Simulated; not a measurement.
# KAgBr2 (ordered alloy on rocksalt lattice): maximally localised Wannier functions, part 4 of 4

Aim: build maximally localised Wannier functions for KAgBr2 (ordered alloy on rocksalt lattice) from several sets of trial orbitals, and check spreads and centres, and how well the models interpolate the bands. Plan: PBE, anion s p, 4×4×4; PBE, anion s p, 6×6×6; PBE, anion p, 4×4×4; PBE, metal d and anion p, 4×4×4; PBE, metal d, 4×4×4; r2SCAN, anion s p, 4×4×4; r2SCAN, metal d and anion p, 4×4×4; r2SCAN, metal d, 4×4×4; HSE06, anion s p, 4×4×4 (level, trial orbitals, Wannier mesh).

Plane waves, PAW. The steps go on from the part before.

**11. All runs side by side**

```tsv
run	functions	total spread (Å²)	invariant part (Å²)	mean spread (Å²)	largest miss of a band (eV)	time
PBE, anion s p, 4×4×4	8	18.946	17.410	2.368	0.52	3.9 s
PBE, anion s p, 6×6×6	8	21.922	20.435	2.740	0.55	5.5 s
PBE, anion p, 4×4×4	6	17.613	17.284	2.936	0.50	3.7 s
PBE, metal d and anion p, 4×4×4	11	14.626	14.347	1.330	0.03	4 s
PBE, metal d, 4×4×4	5	11.565	11.342	2.313	0.38	4.1 s
r2SCAN, anion s p, 4×4×4	8	17.969	16.408	2.246	0.53	8.8 s
r2SCAN, metal d and anion p, 4×4×4	11	14.225	13.991	1.293	0.02	8.7 s
r2SCAN, metal d, 4×4×4	5	10.824	10.637	2.165	0.49	7.9 s
HSE06, anion s p, 4×4×4	8	18.733	17.429	2.342	not checked	2 min
```

**12. What came out**

What follows sums up all 4 parts.

| quantity | value |
| --- | --- |
| total spread, PBE, anion s p, 4×4×4 | 18.95 Å² over 8 functions |
| total spread, PBE, anion s p, 6×6×6 | 21.92 Å² over 8 functions |
| total spread, PBE, anion p, 4×4×4 | 17.61 Å² over 6 functions |
| total spread, PBE, metal d and anion p, 4×4×4 | 14.63 Å² over 11 functions |
| total spread, PBE, metal d, 4×4×4 | 11.57 Å² over 5 functions |
| total spread, r2SCAN, anion s p, 4×4×4 | 17.97 Å² over 8 functions |
| total spread, r2SCAN, metal d and anion p, 4×4×4 | 14.23 Å² over 11 functions |
| total spread, r2SCAN, metal d, 4×4×4 | 10.82 Å² over 5 functions |
| total spread, HSE06, anion s p, 4×4×4 | 18.73 Å² over 8 functions |
| centres of the first set | 0.51 Å from the nearest atom |

What this shows: With PBE, anion s p, 4×4×4 the 8 functions move off the atoms, with a mean spread of 2.37 Å²; 92 % of the total is gauge invariant. The total spread goes from 18.95 Å² on 4×4×4 to 21.92 Å² on 6×6×6: finite differences in k understate it on coarse meshes, while the largest miss of a band goes from 0.52 to 0.55 eV. On one set and mesh the functional gives 18.95 (PBE), 17.97 (r2SCAN), 18.73 (HSE06) Å².

Timing: 9 timed runs behind this (inputs of 4 atoms) took 3.7 s to 2 min of wall time each (median 5.5 s), on 4 threads of Arm Neoverse V1. Launch command: `dft run input.yaml --threads 4 --pin off --max-ram 3686MiB --backend cpu --events-out ev --progress --plain --runs-dir out`. The hosts were shared with other jobs. The program was a development build.
